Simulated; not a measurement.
# SbPt: a trial structure relaxed, part 2 of 3

Aim: relax SbPt from this start, wurtzite type (P6_3mc, No. 186), and see where it ends.

DFT PBE, scalar-relativistic, plane waves, PAW.

## 4. Relaxing cell and atoms

input.yaml

```yaml
crystal:
  lattice:
    - [4.3109792853, 0.0, 0.0]
    - [-2.1554896426, 3.7334175762, 0.0]
    - [0.0, 0.0, 6.7183405806]
  atoms:
    - { symbol: Sb, position: [0.3333333333, 0.6666666667, 0.9973547891] }
    - { symbol: Sb, position: [0.6666666667, 0.3333333333, 0.4973547891] }
    - { symbol: Pt, position: [0.3333333333, 0.6666666667, 0.3847452109] }
    - { symbol: Pt, position: [0.6666666667, 0.3333333333, 0.8847452109] }
basis:
  ecutwfc: 420
kpoints:
  mp_grid: { grid: [12, 12, 8] }
hamiltonian:
  xc: pbe
scf:
  occupations: { method: gaussian, width: 0.1 }
output:
  forces: true
  stress: true
  eigenvalues: true
relax:
  adjacent_minimum: "off"
  f_tol: 0.01
  max_steps: 80
  cell: { stress_tol: 0.05 }
```

The run is started by

```bash
dft run input.yaml --threads 1 --pin off --max-ram 2560MiB --backend cpu --events-out ev --progress --plain --runs-dir out
```

The log of the run:

```text
Warning: RAYON_NUM_THREADS=1 ignored (pool sized by the plan → 1); use --threads N
Engine: dft, x86_64-unknown-linux-gnu
Pseudopotentials: kind: paw
Pseudopotential: Sb, paw, valence charge 15, recommended cutoff 420 eV (normal), Sb.paw
Pseudopotential: Pt, paw, valence charge 18, recommended cutoff 420 eV (normal), Pt.paw
Functional definition: PBE
  parameter kappa = 0.804
  parameter beta = 0.06672455060314922
  exchange = pbe_x(kappa = kappa, mu = beta*pi^2/3)
  correlation = pbe_c(beta = beta)
Crystal: 4 atoms, lattice volume = 108.130 Å³
Basis set: ecut = 420 eV, 2129 PW (Γ), exchange–correlation on 60×60×90 points (8 copies of the dense FFT grid, shifted against one another)
Bands: 40, of which v1, the nominal top of the filled ones, is band 33 counted from 1 (32 counted from 0)
Symmetry: 12 space group operations
Space group: P63mc (ITA 186), of the structure as read, at distance tolerance 4.8e-5 Å
k-points: 95 of 1152 (time reversal used)
Non-local potential: Sb, projectors of the file, l = 0: 2, l = 1: 2, l = 2: 2, l = 3: 2
Non-local potential: Pt, projectors of the file, l = 0: 3, l = 1: 2, l = 2: 2, l = 3: 1
PAW form: soft (Blöchl's): semilocal exchange-correlation on the pseudo side does not see the compensation charge
PAW one-centre angular grid: Sb, 590 points (default); XC on 64 Gauss nodes
PAW one-centre angular grid: Pt, 590 points (default); XC on 64 Gauss nodes
Initial density: superposition of atomic densities (neutral atoms: chi_scale 0, normalization atom), corrected by the library's trained network
Initial wavefunctions: pseudopotential atomic-orbital guess
Functional: x = pbe(κ = 0.804, μ = 0.2195149727645171), c = pbe(β = 0.06672455060314922)
SCF iter   1: F=—  HF=-38015.605091 eV  |F-HF|=—  |Δ(HF+E_count)|=         —  Δρ=1.31e-3  dr2=1.32e-3  ethr=1.77e-3  ⟨swp⟩=6.4  Hψ=15264  notcnv=0
preconditioner: auto → LDOS  [metal: Δε(μ)=0.009 eV  Ē_g=7.883 eV  σ=0.100 eV  W_gap=0.05  n_scr=22 (ndim 8)  ℏωp=19.6 eV  f_vac=0.070  D(μ)=2.80/eV (n_scr^D=22)  β→1.0]
SCF iter   2: F=—  HF=-38015.607126 eV  |F-HF|=—  |Δ(HF+E_count)|=   2.04e-3  Δρ=4.27e-4  dr2=2.06e-4  ethr=2.00e-6  ⟨swp⟩=3.0  Hψ=7986  notcnv=0
SCF iter   3: F=—  HF=-38015.607107 eV  |F-HF|=—  |Δ(HF+E_count)|=   1.88e-5  Δρ=1.88e-4  dr2=5.04e-5  ethr=3.12e-7  ⟨swp⟩=2.0  Hψ=6180  notcnv=0
SCF iter   4: F=—  HF=-38015.607093 eV  |F-HF|=—  |Δ(HF+E_count)|=   1.42e-5  Δρ=4.80e-5  dr2=2.33e-6  ethr=7.63e-8  ⟨swp⟩=2.4  Hψ=6155  notcnv=0
SCF iter   5: F=—  HF=-38015.607093 eV  |F-HF|=—  |Δ(HF+E_count)|=   9.07e-8  Δρ=1.53e-5  dr2=2.76e-7  ethr=3.52e-9  ⟨swp⟩=2.0  Hψ=5982  notcnv=0
SCF iter   6: F=-38015.607093 eV  HF=-38015.607093 eV  |F-HF|=2.42e-9  |Δ(HF+E_count)|=   2.16e-8  Δρ=4.13e-6  dr2=1.76e-8  ethr=1.52e-10  ⟨swp⟩=9.0  Hψ=16138  notcnv=0
SCF 1 converged in 6 iterations: F = -38015.607093 eV  dr2 = 1.76e-8
relax step   1: F+E_penalty+E_count = -38015.60709290 eV  Δ(F+E_penalty+E_count) = +0.000e0 eV  max|allowed force component| = 2.584e-2 eV/Å  Δτ_max = 0.0000 Å  P = +0.436 GPa  Ω = 108.130 Å³  (6 SCF iters, dr2 threshold 1.00e-7 eV, accepted)
Crystal: 4 atoms, lattice volume = 109.046 Å³
Basis set: ecut = 420 eV, 2177 PW (Γ), exchange–correlation on 60×60×90 points (8 copies of the dense FFT grid, shifted against one another)
Initial density: handed on by an earlier stage of this run
Initial wavefunctions: those handed on with the density
iter 1 solved again at ethr=5.87e-6 eV; its pass at ethr=3.10e-3 eV (dr2=3.88e-3 eV) is discarded
SCF iter   1: F=—  HF=-38015.617663 eV  |F-HF|=—  |Δ(HF+E_count)|=         —  Δρ=1.91e-3  dr2=3.95e-3  ethr=5.87e-6  ⟨swp⟩=1.1  Hψ=19532  notcnv=0
preconditioner: auto → LDOS  [metal: Δε(μ)=0.023 eV  Ē_g=7.831 eV  σ=0.100 eV  W_gap=0.13  n_scr=22 (ndim 8)  ℏωp=19.5 eV  f_vac=0.076  D(μ)=2.76/eV (n_scr^D=22)  β→1.0]
SCF iter   2: F=—  HF=-38015.617229 eV  |F-HF|=—  |Δ(HF+E_count)|=   4.34e-4  Δρ=1.04e-3  dr2=1.74e-3  ethr=5.87e-6  ⟨swp⟩=2.0  Hψ=6740  notcnv=0
SCF iter   3: F=—  HF=-38015.616660 eV  |F-HF|=—  |Δ(HF+E_count)|=   5.70e-4  Δρ=1.92e-4  dr2=4.66e-5  ethr=2.64e-6  ⟨swp⟩=2.0  Hψ=6737  notcnv=0
SCF iter   4: F=—  HF=-38015.616648 eV  |F-HF|=—  |Δ(HF+E_count)|=   1.20e-5  Δρ=4.69e-5  dr2=2.52e-6  ethr=7.07e-8  ⟨swp⟩=2.0  Hψ=5788  notcnv=0
SCF iter   5: F=-38015.616648 eV  HF=-38015.616648 eV  |F-HF|=1.65e-8  |Δ(HF+E_count)|=   4.26e-7  Δρ=1.41e-5  dr2=2.07e-7  ethr=6.06e-10  ⟨swp⟩=7.0  Hψ=17038  notcnv=0
SCF 2 converged in 5 iterations: F = -38015.616648 eV  dr2 = 2.07e-7
relax step   2: F+E_penalty+E_count = -38015.61664817 eV  Δ(F+E_penalty+E_count) = -9.555e-3 eV  max|allowed force component| = 7.135e-2 eV/Å  Δτ_max = 0.0104 Å  P = -0.392 GPa  Ω = 109.046 Å³  energy of the carried Pulay correction = -2.951e-4 eV  (5 SCF iters, dr2 threshold 4.00e-7 eV, accepted)
Crystal: 4 atoms, lattice volume = 109.962 Å³
Basis set: ecut = 420 eV, 2151 PW (Γ), exchange–correlation on 60×60×90 points (8 copies of the dense FFT grid, shifted against one another)
iter 1 solved again at ethr=6.78e-5 eV; its pass at ethr=3.10e-3 eV (dr2=4.48e-2 eV) is discarded
SCF iter   1: F=—  HF=-38015.627811 eV  |F-HF|=—  |Δ(HF+E_count)|=         —  Δρ=7.24e-3  dr2=4.56e-2  ethr=6.78e-5  ⟨swp⟩=1.7  Hψ=20485  notcnv=0
preconditioner: auto → LDOS  [metal: Δε(μ)=0.010 eV  Ē_g=7.729 eV  σ=0.100 eV  W_gap=0.06  n_scr=22 (ndim 8)  ℏωp=19.4 eV  f_vac=0.090  D(μ)=2.62/eV (n_scr^D=22)  β→1.0]
SCF iter   2: F=—  HF=-38015.624526 eV  |F-HF|=—  |Δ(HF+E_count)|=   3.28e-3  Δρ=4.00e-3  dr2=2.70e-2  ethr=6.78e-5  ⟨swp⟩=2.0  Hψ=7410  notcnv=0
SCF iter   3: F=—  HF=-38015.615080 eV  |F-HF|=—  |Δ(HF+E_count)|=   9.45e-3  Δρ=6.29e-4  dr2=3.92e-4  ethr=4.09e-5  ⟨swp⟩=2.0  Hψ=6451  notcnv=0
SCF iter   4: F=—  HF=-38015.615070 eV  |F-HF|=—  |Δ(HF+E_count)|=   9.94e-6  Δρ=1.66e-4  dr2=2.67e-5  ethr=5.93e-7  ⟨swp⟩=2.0  Hψ=6130  notcnv=0
SCF iter   5: F=—  HF=-38015.615075 eV  |F-HF|=—  |Δ(HF+E_count)|=   5.12e-6  Δρ=5.48e-5  dr2=3.28e-6  ethr=4.04e-8  ⟨swp⟩=2.0  Hψ=6155  notcnv=0
SCF iter   6: F=-38015.615076 eV  HF=-38015.615076 eV  |F-HF|=1.60e-7  |Δ(HF+E_count)|=   4.91e-7  Δρ=1.33e-5  dr2=1.39e-7  ethr=6.06e-10  ⟨swp⟩=4.9  Hψ=17615  notcnv=0
SCF 3 converged in 6 iterations: F = -38015.615076 eV  dr2 = 1.39e-7
relax step   3: F+E_penalty+E_count = -38015.61507567 eV  Δ(F+E_penalty+E_count) = +1.572e-3 eV  max|allowed force component| = 2.764e-1 eV/Å  Δτ_max = 0.0578 Å  P = -1.816 GPa  Ω = 109.962 Å³  energy of the carried Pulay correction = -5.873e-4 eV  (6 SCF iters, dr2 threshold 4.00e-7 eV, rejected (line search))
[... from here on, the SCF cycles and remarks between the steps are left out ...]
relax step   4: F+E_penalty+E_count = -38015.63118086 eV  Δ(F+E_penalty+E_count) = -1.453e-2 eV  max|allowed force component| = 8.926e-2 eV/Å  Δτ_max = 0.0303 Å  P = -0.593 GPa  Ω = 108.828 Å³  energy of the carried Pulay correction = -2.251e-4 eV  (9 SCF iters, accepted)
relax step   5: F+E_penalty+E_count = -38015.64046959 eV  Δ(F+E_penalty+E_count) = -9.289e-3 eV  max|allowed force component| = 1.229e-1 eV/Å  Δτ_max = 0.0291 Å  P = -0.471 GPa  Ω = 108.082 Å³  energy of the carried Pulay correction = +1.545e-5 eV  (6 SCF iters, dr2 threshold 4.00e-7 eV, accepted)
relax step   6: F+E_penalty+E_count = -38015.66218108 eV  Δ(F+E_penalty+E_count) = -2.171e-2 eV  max|allowed force component| = 2.153e-1 eV/Å  Δτ_max = 0.0542 Å  P = -0.263 GPa  Ω = 106.417 Å³  energy of the carried Pulay correction = +5.580e-4 eV  (6 SCF iters, dr2 threshold 4.00e-7 eV, accepted)
relax step   7: F+E_penalty+E_count = -38015.69706228 eV  Δ(F+E_penalty+E_count) = -3.488e-2 eV  max|allowed force component| = 4.314e-1 eV/Å  Δτ_max = 0.0743 Å  P = +0.097 GPa  Ω = 104.072 Å³  energy of the carried Pulay correction = +1.337e-3 eV  (6 SCF iters, dr2 threshold 4.00e-7 eV, accepted)
relax step   8: F+E_penalty+E_count = -38015.76314203 eV  Δ(F+E_penalty+E_count) = -6.608e-2 eV  max|allowed force component| = 2.207e-2 eV/Å  Δτ_max = 0.1849 Å  P = -1.280 GPa  Ω = 103.421 Å³  energy of the carried Pulay correction = +1.556e-3 eV  (7 SCF iters, dr2 threshold 4.00e-7 eV, accepted)
relax step   9: F+E_penalty+E_count = -38015.79978510 eV  Δ(F+E_penalty+E_count) = -3.664e-2 eV  max|allowed force component| = 9.564e-4 eV/Å  Δτ_max = 0.0045 Å  P = +0.014 GPa  Ω = 101.424 Å³  energy of the carried Pulay correction = +2.237e-3 eV  (6 SCF iters, dr2 threshold 4.00e-7 eV, accepted)
relax step  10: F+E_penalty+E_count = -38015.79987618 eV  Δ(F+E_penalty+E_count) = -9.108e-5 eV  max|allowed force component| = 1.682e-4 eV/Å  Δτ_max = 0.0004 Å  P = +0.031 GPa  Ω = 101.418 Å³  energy of the carried Pulay correction = +2.239e-3 eV  (4 SCF iters, dr2 threshold 5.60e-8 eV, accepted)
relax step  11: F+E_penalty+E_count = -38015.79848940 eV  Δ(F+E_penalty+E_count) = +1.387e-3 eV  max|allowed force component| = 2.932e-3 eV/Å  Δτ_max = 0.0015 Å  P = -0.582 GPa  Ω = 102.082 Å³  energy of the carried Pulay correction = +2.011e-3 eV  (5 SCF iters, dr2 threshold 1.22e-8 eV, rejected (line search))
relax step  12: F+E_penalty+E_count = -38015.79987406 eV  Δ(F+E_penalty+E_count) = +2.123e-6 eV  max|allowed force component| = 5.500e-5 eV/Å  Δτ_max = 0.0001 Å  P = +0.000 GPa  Ω = 101.448 Å³  energy of the carried Pulay correction = +2.229e-3 eV  (7 SCF iters, accepted)
Basis set: ecut = 420 eV, 1969 PW (Γ), exchange–correlation on 64×64×80 points (8 copies of the dense FFT grid, shifted against one another)
Initial wavefunctions: pseudopotential atomic-orbital guess (no wavefunctions were taken with the density)
iter 1 solved again at ethr=8.46e-8 eV; its pass at ethr=3.10e-3 eV (dr2=5.59e-5 eV) is discarded
SCF iter   1: F=—  HF=-38015.798806 eV  |F-HF|=—  |Δ(HF+E_count)|=         —  Δρ=2.82e-4  dr2=6.15e-6  ethr=8.46e-8  ⟨swp⟩=4.4  Hψ=26133  notcnv=0
preconditioner: auto → LDOS  [metal: Δε(μ)=0.035 eV  Ē_g=7.945 eV  σ=0.100 eV  W_gap=0.20  n_scr=22 (ndim 8)  ℏωp=20.2 eV  f_vac=0.098  D(μ)=2.03/eV (n_scr^D=8)  β→1.0]
SCF iter   2: F=—  HF=-38015.799367 eV  |F-HF|=—  |Δ(HF+E_count)|=   5.62e-4  Δρ=3.50e-5  dr2=5.77e-7  ethr=9.32e-9  ⟨swp⟩=2.0  Hψ=6927  notcnv=0
SCF iter   3: F=—  HF=-38015.799367 eV  |F-HF|=—  |Δ(HF+E_count)|=   2.13e-7  Δρ=9.65e-6  dr2=8.78e-8  ethr=8.74e-10  ⟨swp⟩=2.0  Hψ=6925  notcnv=0
SCF iter   4: F=—  HF=-38015.799367 eV  |F-HF|=—  |Δ(HF+E_count)|=   2.26e-8  Δρ=1.74e-6  dr2=1.79e-9  ethr=1.33e-10  ⟨swp⟩=2.0  Hψ=4965  notcnv=0
SCF iter   5: F=—  HF=-38015.799367 eV  |F-HF|=—  |Δ(HF+E_count)|=  6.69e-10  Δρ=2.82e-7  dr2=6.98e-11  ethr=2.71e-12  ⟨swp⟩=2.0  Hψ=6737  notcnv=0
SCF iter   6: F=-38015.799367 eV  HF=-38015.799367 eV  |F-HF|=2.91e-11  |Δ(HF+E_count)|=  8.00e-11  Δρ=8.33e-8  dr2=8.97e-12  ethr=1.00e-12  ⟨swp⟩=4.5  Hψ=12452  notcnv=0
SCF 13 converged in 6 iterations: F = -38015.799367 eV  dr2 = 8.97e-12
relax step  13: F+E_penalty+E_count = -38015.79936696 eV  Δ(F+E_penalty+E_count) = +5.071e-4 eV  max|allowed force component| = 5.552e-5 eV/Å  Δτ_max = 0.0000 Å  P = -0.006 GPa  Ω = 101.448 Å³  stress off target by 2.89e-2 GPa  SCF on the basis re-selected at this cell (its energy is not comparable with the rows above)  (6 SCF iters)
basis re-selected at this cell: Δ(F+E_penalty+E_count) = +5.071e-4 eV, ΔP = -0.007 GPa vs the last step (what re-selecting the basis moved, of the pressure what is left beyond the Pulay correction that the steps carried, after the strain that the cell walked since its last selection, with what the two solves' SCF thresholds leave and, on support functions, any second-order correction that the steps lacked; it is no measure of the basis error at this ecutwfc). The dense FFT grid was sized anew with the basis: this SCF ran on 32×32×40 points, the steps before it on 30×30×45, so part of this shift can come from that change (see relax.cell in the input reference). This SCF's stress stands 2.89e-2 GPa from its target on what of the cell is left free (relax.cell.stress_tol is 5.00e-2 GPa) and its largest allowed force component is 5.55e-5 eV/Å (relax.f_tol is 1.00e-2 eV/Å): within both
SCF converged after 6 iterations
Free energy (F): -38015.799367 eV
Harris-Foulkes:  -38015.799367 eV  (|F-HF|=2.91e-11)
Internal energy: -38015.789214 eV  (E = F + TS)
E sigma→0 (E₀):  -38015.794290 eV
Entropy (-TS):   -0.010153 eV (-2.538 meV/atom)
Fermi energy:    12.094404 eV
--- Per-component energies (eV) ---
  E_band       = -928.225257
  E_kinetic    = 1693.162038
  E_local      = -8114.633897  (includes V_loc(G=0)·N_el)
  E_nonlocal   = 1128.405972
  E_hartree    = 3369.256476
  E_xc         = -800.407156
  E_vxc        = -798.054455  (∫ρ·V_xc dr)
  E_paw        = -28064.020127  (= ΣΔE_a)
  E_vpaw       = -1575.618466  (= ΣTr[D̂ρ^β])
  E_aug_tail   = 0.000395  (compensation charges beyond the density's cutoff)
  E_ewald      = -7227.552914
  E_smearing   = -0.010153  (= −TS)
  E_closure    = 0.000000  (closes the sum)
  Σ components = -38015.799367   (vs F -38015.799367, Δ=0.00e0)
--- Forces (eV/Å), atoms counted from 1 ---
  atom   1  Sb    -0.00000000    -0.00000000     0.00005551
  atom   2  Sb     0.00000000     0.00000000     0.00005551
  atom   3  Pt     0.00000000    -0.00000000    -0.00005553
  atom   4  Pt    -0.00000000     0.00000000    -0.00005553
  max |Σ_I F_I| component: 4.48e-8 eV/Å
--- Stress (GPa, compression-positive) ---
        0.004951       0.000000      -0.000000
        0.000000       0.004951       0.000000
       -0.000000       0.000000      -0.028911
  P = ⅓ Tr σ = -0.0063 GPa (-0.063 kbar)
--- Band table (eV; the first three rows and the last of 95) ---
  k-point 0: bands = ["-86.0249", "-86.0248", "-40.3083", "-40.3017", "-40.2801", "-40.2801", "-40.2775", "-40.2775", "-17.1539", "-17.1515", "-17.1182", "-17.1182", "-17.0993", "-17.0993", "-17.0882", "-17.0882", "-17.0874", "-17.0874", "0.5438", "2.6432", "7.6198", "7.6198", "7.8558", "7.8558", "8.0481", "8.8560", "8.8560", "9.0429", "9.7187", "9.7187", "10.7245", "12.9576", "13.1079", "13.1079", "13.3226", "15.5588", "15.5588", "15.7409", "17.2759", "17.2759"]
  k-point 1: bands = ["-86.0249", "-86.0248", "-40.3081", "-40.3021", "-40.2800", "-40.2800", "-40.2776", "-40.2776", "-17.1528", "-17.1506", "-17.1176", "-17.1176", "-17.1004", "-17.1004", "-17.0878", "-17.0878", "-17.0873", "-17.0873", "0.6223", "2.5904", "7.5994", "7.5994", "7.6952", "7.7984", "7.7984", "8.8476", "8.9384", "8.9384", "9.7186", "9.7186", "11.3731", "12.9365", "13.0783", "13.1980", "13.1980", "15.5101", "15.5101", "16.3199", "17.2194", "17.2194"]
  k-point 2: bands = ["-86.0249", "-86.0248", "-40.3076", "-40.3030", "-40.2797", "-40.2797", "-40.2779", "-40.2779", "-17.1502", "-17.1484", "-17.1159", "-17.1159", "-17.1031", "-17.1031", "-17.0869", "-17.0869", "-17.0869", "-17.0869", "0.8511", "2.4090", "7.2133", "7.5542", "7.5542", "7.6810", "7.6810", "8.3485", "9.1268", "9.1268", "9.7022", "9.7022", "12.6258", "12.7727", "13.0174", "13.4618", "13.4618", "15.3076", "15.3076", "17.1783", "17.1783", "17.4241"]
  k-point 94: bands = ["-86.0248", "-86.0248", "-40.3058", "-40.3058", "-40.2790", "-40.2790", "-40.2788", "-40.2788", "-17.1428", "-17.1428", "-17.1094", "-17.1094", "-17.1076", "-17.1076", "-17.0932", "-17.0932", "-17.0924", "-17.0924", "2.5708", "2.5708", "6.0875", "6.0875", "7.9427", "7.9427", "8.1654", "8.1654", "9.0635", "9.0635", "9.9327", "9.9327", "10.0119", "10.0119", "10.9233", "10.9233", "16.1683", "16.1683", "17.9932", "17.9932", "19.6200", "19.6200"]
--- Relaxed structure (12 steps of the walk, 10 accepted, 1 SCFs on fresh bases) ---
  F+E_penalty+E_count = -38015.79936696 eV   max|allowed force component| = 5.552e-5 eV/Å   (the final SCF, on the basis selected at the relaxed cell)
  cell:  # Å, volume = 101.4478 Å³
    - [4.595818194899327, -3.077504649669693e-11, -3.668965608567565e-35]
    - [-2.2979090974230125, 3.980095307972948, -9.128261898102854e-34]
    - [-4.131957258878415e-34, -1.675215198019504e-33, 5.546082310889911]
  atoms:
    - { symbol: Sb, position: [0.33333333333333337, 0.6666666666666666, 0.9410463461973432] }
    - { symbol: Sb, position: [0.6666666666666666, 0.3333333333333333, 0.4410463461973436] }
    - { symbol: Pt, position: [0.33333333333333337, 0.6666666666666666, 0.44105365380265615] }
    - { symbol: Pt, position: [0.6666666666666666, 0.3333333333333333, 0.9410536538026564] }
```

It took 3.6 min on 1 thread of Intel Xeon 6975P-C (Granite Rapids), shared host; peak memory 0.61 GiB.

Relaxation path:

```
step  E - E(step 1) (eV/cell)  largest force component (eV/Å)  pressure (GPa)  volume (Å³)
   1                   0.0000                          0.0258            0.44       108.13
   2                  -0.0096                          0.0713           -0.39       109.05
   3                  -0.0080                          0.2764           -1.82       109.96
   4                  -0.0241                          0.0893           -0.59       108.83
   5                  -0.0334                          0.1230           -0.47       108.08
   6                  -0.0551                          0.2153           -0.26       106.42
   7                  -0.0900                          0.4314            0.10       104.07
   8                  -0.1560                          0.0221           -1.28       103.42
   9                  -0.1927                          0.0010            0.01       101.42
  10                  -0.1928                          0.0002            0.03       101.42
  11                  -0.1914                          0.0029           -0.58       102.08
  12                  -0.1928                          0.0001            0.00       101.45
  13                  -0.1923                          0.0001           -0.01       101.45
```

Step 1 is the start. Step 13 repeats the geometry before it on a plane-wave basis chosen anew for that cell, so its energy need not be comparable with the rows above. Steps 3, 11 were tried and not accepted.

|  | before | after | change |
| --- | --- | --- | --- |
| a (Å) | 4.311 | 4.596 | +6.6 % |
| b (Å) | 4.311 | 4.596 | +6.6 % |
| c (Å) | 6.718 | 5.546 | -17.4 % |
| volume (Å³/atom) | 27.03 | 25.36 | -6.2 % |
| shortest distance (Å) | 2.601 | 2.653 | +2.0 % |
| space group (0.01 Å) | P6_3mc | P6_3/mmc | changed |

(Continued in part 3 of 3.)
